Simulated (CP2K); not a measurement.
# GFN1-xTB run of BrCl (SMILES ClBr)

What is the vertical electron affinity of BrCl at GFN1-xTB? 

The results are computed with CP2K 2026.2.

12 further runs of the same task are left out: 6 that didn't finish, 6 set aside as unsound or not needed.

## Step 1: Starting point

BrCl has 2 atoms, charge 0, and is taken as a singlet. As SMILES, `ClBr`. The bond length is the measured one.

Bond lengths: Cl1–Br2 2.136 Å.

## Step 2: A single-point energy at GFN1-xTB

The input, molecule.xyz:

```xyz
2

Cl     0.000000     0.000000     0.000000
Br     0.000000     0.000000     2.136065
```

The input, run.inp:

```
&global
   project run
   run_type ENERGY
   print_level MEDIUM
&end global
&force_eval
   method Quickstep
   &dft
      ! Quickstep
      &qs
         method XTB
         eps_default 1.0E-10
         &xtb
            gfn_type TBLITE
            &tblite
               method GFN1
            &end tblite
            check_atomic_charges F
         &end xtb
      &end qs
      ! no periodic images
      &poisson
         periodic NONE
         poisson_solver ANALYTIC
      &end poisson
      &scf
         scf_guess ATOMIC
         eps_scf 1.0E-07
         max_scf 150
         added_mos 4
         &diagonalization
            algorithm STANDARD
         &end diagonalization
         &mixing
            method DIRECT_P_MIXING
            alpha 0.4
         &end mixing
         &smear ON
            method FERMI_DIRAC
            electronic_temperature [K] 300
         &end smear
      &end scf
      &print
         &moments
            periodic F
            reference COM
            max_moment 1
         &end moments
         &mo ON
            energies T
            occupation_numbers T
            ndigits 6
            &each
               qs_scf 0
            &end each
            add_last NUMERIC
         &end mo
         &hirshfeld OFF
         &end hirshfeld
      &end print
   &end dft
   &subsys
      &cell
         abc 8 8 10.1
         periodic NONE
      &end cell
      &topology
         coord_file_name molecule.xyz
         coord_file_format XYZ
         &center_coordinates
         &end center_coordinates
      &end topology
   &end subsys
&end force_eval
```

Command:

```
OMP_NUM_THREADS=1 cp2k.psmp -i run.inp -o run.out
```

The log of the run:

```text
CP2K| version string:                                       CP2K version 2026.2
[...]
 GLOBAL| Method name                                                        CP2K
[...]
 GLOBAL| Run type                                                         ENERGY
[...]
                             - Atoms:                                          2
[...]
                             - Spherical basis functions:                     18
[...]
 Number of electrons:                                                         14
[...]
  *** SCF run converged in     8 steps ***
[...]
  Fermi energy:                                                -0.35330311072873
[...]
 TB_DIPOLE| Moment [Debye]          0.00000000       0.00000000      -0.15887869
 TB_DIPOLE| Derivative [a.u.]       0.00000000       0.00000000       0.00000000
[...]
 ENERGY| Total FORCE_EVAL ( QS ) energy [hartree]             -8.117676064453372
[...]
```

Wall time 0.2 s (1 thread of Arm Neoverse V2, shared host).

## Step 3: The doublet anion

molecule.xyz is that of step 2.

The input, mol.inp:

```
&GLOBAL
  PROJECT mol
  RUN_TYPE ENERGY
  PRINT_LEVEL MEDIUM
&END

&FORCE_EVAL
  METHOD Quickstep
  &DFT
    CHARGE -1
    MULTIPLICITY 2
    UKS T
    &QS
      METHOD XTB
      EPS_DEFAULT 1.0E-10
      &XTB
        GFN_TYPE TBLITE
        &TBLITE
          METHOD GFN1
        &END
        CHECK_ATOMIC_CHARGES F
      &END
    &END
    &POISSON
      PERIODIC NONE
      POISSON_SOLVER ANALYTIC
    &END
    &SCF
      SCF_GUESS ATOMIC
      EPS_SCF 1.0E-07
      MAX_SCF 150
      ADDED_MOS 4
      &DIAGONALIZATION
        ALGORITHM STANDARD
      &END
      &MIXING
        METHOD DIRECT_P_MIXING
        ALPHA 0.4
      &END
      &SMEAR ON
        METHOD FERMI_DIRAC
        ELECTRONIC_TEMPERATURE [K] 300
        FIXED_MAGNETIC_MOMENT 1.0
      &END
    &END
    &PRINT
      &MOMENTS
        PERIODIC F
        REFERENCE COM
        MAX_MOMENT 1
      &END
      &MO ON
        ENERGIES T
        OCCUPATION_NUMBERS T
        NDIGITS 6
        &EACH
          QS_SCF 0
        &END
        ADD_LAST NUMERIC
      &END
      &HIRSHFELD OFF
      &END
    &END
  &END
  &SUBSYS
    &CELL
      ABC 8 8 10.1
      PERIODIC NONE
    &END
    &TOPOLOGY
      COORD_FILE_NAME molecule.xyz
      COORD_FILE_FORMAT XYZ
      &CENTER_COORDINATES
      &END
    &END
  &END
&END
```

Command:

```
OMP_NUM_THREADS=1 cp2k.psmp -i mol.inp -o mol.out
```

The log of the run:

```text
CP2K| version string:                                       CP2K version 2026.2
[...]
 GLOBAL| Method name                                                        CP2K
[...]
 GLOBAL| Run type                                                         ENERGY
[...]
                             - Atoms:                                          2
[...]
                             - Spherical basis functions:                     18
[...]
 Number of electrons:                                                          8
[...]
  *** SCF run converged in    10 steps ***
[...]
  Fermi energy:                                                 0.06484018200954
[...]
 TB_DIPOLE| Moment [Debye]          0.00000000       0.00000000       4.16052271
 TB_DIPOLE| Derivative [a.u.]       0.00000000       0.00000000       0.00000000
[...]
 ENERGY| Total FORCE_EVAL ( QS ) energy [hartree]             -8.289909499985527
[...]
```

Wall time 0.2 s (1 thread of Arm Neoverse V2, shared host).

## Step 4: What came out

Level: GFN1-xTB.

| quantity | value |
| --- | --- |
| singlet BrCl: total energy | -8.11768 Eh |
| singlet BrCl: dipole moment (from atomic charges alone) | 0.16 D |
| singlet BrCl: HOMO energy | -11.82 eV |
| singlet BrCl: LUMO energy | -8.70 eV |
| singlet BrCl: HOMO–LUMO gap | 3.12 eV |
| doublet anion: total energy | -8.28991 Eh |
| doublet anion: HOMO energy (highest over α and β) | -0.75 eV |
| doublet anion: LUMO energy (lowest over α and β) | -0.30 eV |
| vertical electron affinity (to the doublet anion) | 4.687 eV |

In words: At fixed nuclei the extra electron is bound by 4.69 eV (108 kcal/mol). A minimal valence basis can't be trusted even for the sign of an electron affinity. No empirical shift is applied, and without it xTB methods put this difference several eV too high. The dipole (singlet BrCl) comes from point charges on the atoms alone, without atomic dipoles, so it is partial.
